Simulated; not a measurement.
# C2H2BF (SMILES C#CBF) at HF/STO-3G

Aim: the electronic atomisation energy of C2H2BF at HF/STO-3G, from 5 runs. 

The results are computed with an electronic-structure code.

68 further runs of the same task are left out: 68 set aside as unsound or not needed. Runs told in other sessions of the task aren't counted.

## (1) The molecule

C2H2BF has 6 atoms, charge 0, and is taken as a singlet. SMILES: `C#CBF`. Geometry: relaxed at PBE0-D4/def2-TZVP.

Bond lengths: C1–C2 1.206 Å, C2–B3 1.520 Å, B3–F4 1.320 Å, C1–H5 1.066 Å, B3–H6 1.195 Å. Angles: C1–C2–B3 177.2°, C2–B3–F4 119.6°, C2–C1–H5 179.5°, C2–B3–H6 122.2°, F4–B3–H6 118.2°.

## (2) A single-point energy at HF/STO-3G

Contents of input.yaml:

```yaml
crystal:
  periodic: [false, false, false]
  atoms:
    - symbol: C
      position_ang: [-0.021100, 0.988400, -1.258500]
    - symbol: C
      position_ang: [0.000900, 0.222400, -0.327200]
    - symbol: B
      position_ang: [0.026000, -0.684600, 0.891800]
    - symbol: F
      position_ang: [0.064900, -1.994400, 0.729000]
    - symbol: H
      position_ang: [-0.040400, 1.658500, -2.087600]
    - symbol: H
      position_ang: [0.011700, -0.254300, 2.006400]
basis:
  gaussian:
    orbitals: STO-3G
hamiltonian:
  xc: hf
accuracy: high
output: {orbitals: {seedname: orbitals}}
```

Started as:

```bash
dft run input.yaml --threads 1 --pin off --max-ram 2610MiB --events-out events.jsonl --progress --plain --runs-dir runs
```

The log of the run:

```text
Warning: RAYON_NUM_THREADS=1 ignored (pool sized by the plan → 1); use --threads N
Functional definition: HF
  name "HF"
  exchange = exact_x
  correlation = 0
400 factors; integrals over basis functions are off by at most 3.6e-8 eV
mean field evaluation 1: about -5395.4831 eV, gradient 2.2e1 eV
mean field evaluation 2: about -5395.5166 eV, gradient 2.2e1 eV
mean field evaluation 4: about -5397.3655 eV, gradient 1.5e0 eV
mean field evaluation 8: about -5397.3766 eV, gradient 7.6e-5 eV
mean field -5397.37473226 eV, -198.3498629385 hartree, gradient 1.2e-8 eV, S^2 0.000000; 0 other end points of the search recorded, 0 dependent functions left out
reference -5397.37473226 eV, -198.3498629385 hartree; 14, 14 occupied and 8, 8 virtual orbitals, 400 factors
Total energy: -5397.37473226 eV, -198.3498629385 hartree
```

Run time: 0.14 s. Hardware: 1 thread of Arm Neoverse V1, shared host.

## (3) The B atom

Contents of job.yaml:

```yaml
crystal:
  periodic: [false, false, false]
  atoms:
    - {symbol: B, position_ang: [0.000000, 0.000000, 0.000000]}
basis:
  gaussian: {orbitals: STO-3G}
magnetization: {spin_polarized: true, initial_magnetization: 1}
hamiltonian: {xc: hf}
accuracy: high
```

Run the same way, it converges to -24.14899 Eh (log not shown).

## (4) The C atom at the same level

Contents of molecule.yaml:

```yaml
crystal:
  periodic: [false, false, false]
  atoms:
    - {symbol: C, position_ang: [0.000000, 0.000000, 0.000000]}
basis:
  gaussian:
    orbitals: STO-3G
magnetization:
  spin_polarized: true
  initial_magnetization: 2
hamiltonian:
  xc: hf
accuracy: high
```

Run the same way, it converges to -37.19839 Eh (log not shown).

## (5) The F atom

Contents of input.yaml:

```yaml
crystal:
  periodic: [false, false, false]
  atoms:
    - {symbol: F, position_ang: [0.000000, 0.000000, 0.000000]}
basis:
  gaussian:
    orbitals: STO-3G
magnetization:
  spin_polarized: true
  initial_magnetization: 1
hamiltonian:
  xc: hf
accuracy: high
```

Run the same way, it converges to -97.98651 Eh (log not shown).

## (6) The H atom at the same level

Contents of job.yaml:

```yaml
basis:
  gaussian: {orbitals: STO-3G}
crystal:
  periodic: [false, false, false]
  atoms:
    - symbol: H
      position_ang: [0.000000, 0.000000, 0.000000]
magnetization: {spin_polarized: true, initial_magnetization: 1}
hamiltonian: {xc: hf}
accuracy: high
```

Run the same way, it converges to -0.46658 Eh (log not shown).

## (7) Outcome

Level: HF/STO-3G.

| quantity | value |
| --- | --- |
| molecule: total energy | -198.34986 Eh |
| molecule: HOMO energy | -9.30 eV |
| molecule: LUMO energy | 6.02 eV |
| molecule: HOMO–LUMO gap | 15.32 eV |
| B atom: total energy | -24.14899 Eh |
| B atom: ⟨S²⟩ | 0.750 |
| C atom: total energy | -37.19839 Eh |
| C atom: ⟨S²⟩ | 2.000 |
| F atom: total energy | -97.98651 Eh |
| F atom: ⟨S²⟩ | 0.750 |
| H atom: total energy | -0.46658 Eh |
| H atom: ⟨S²⟩ | 0.750 |
| electronic atomisation energy | 24.066 eV |

Taking the molecule apart into free atoms costs 24.07 eV (555 kcal/mol), before zero-point energy and without spin-orbit coupling. Hartree–Fock lacks the correlation of the bonding pairs, which as a rule makes this value much too low; in minimal bases other errors can mask that. In a minimal basis such a difference can be off by several eV, whatever the method.
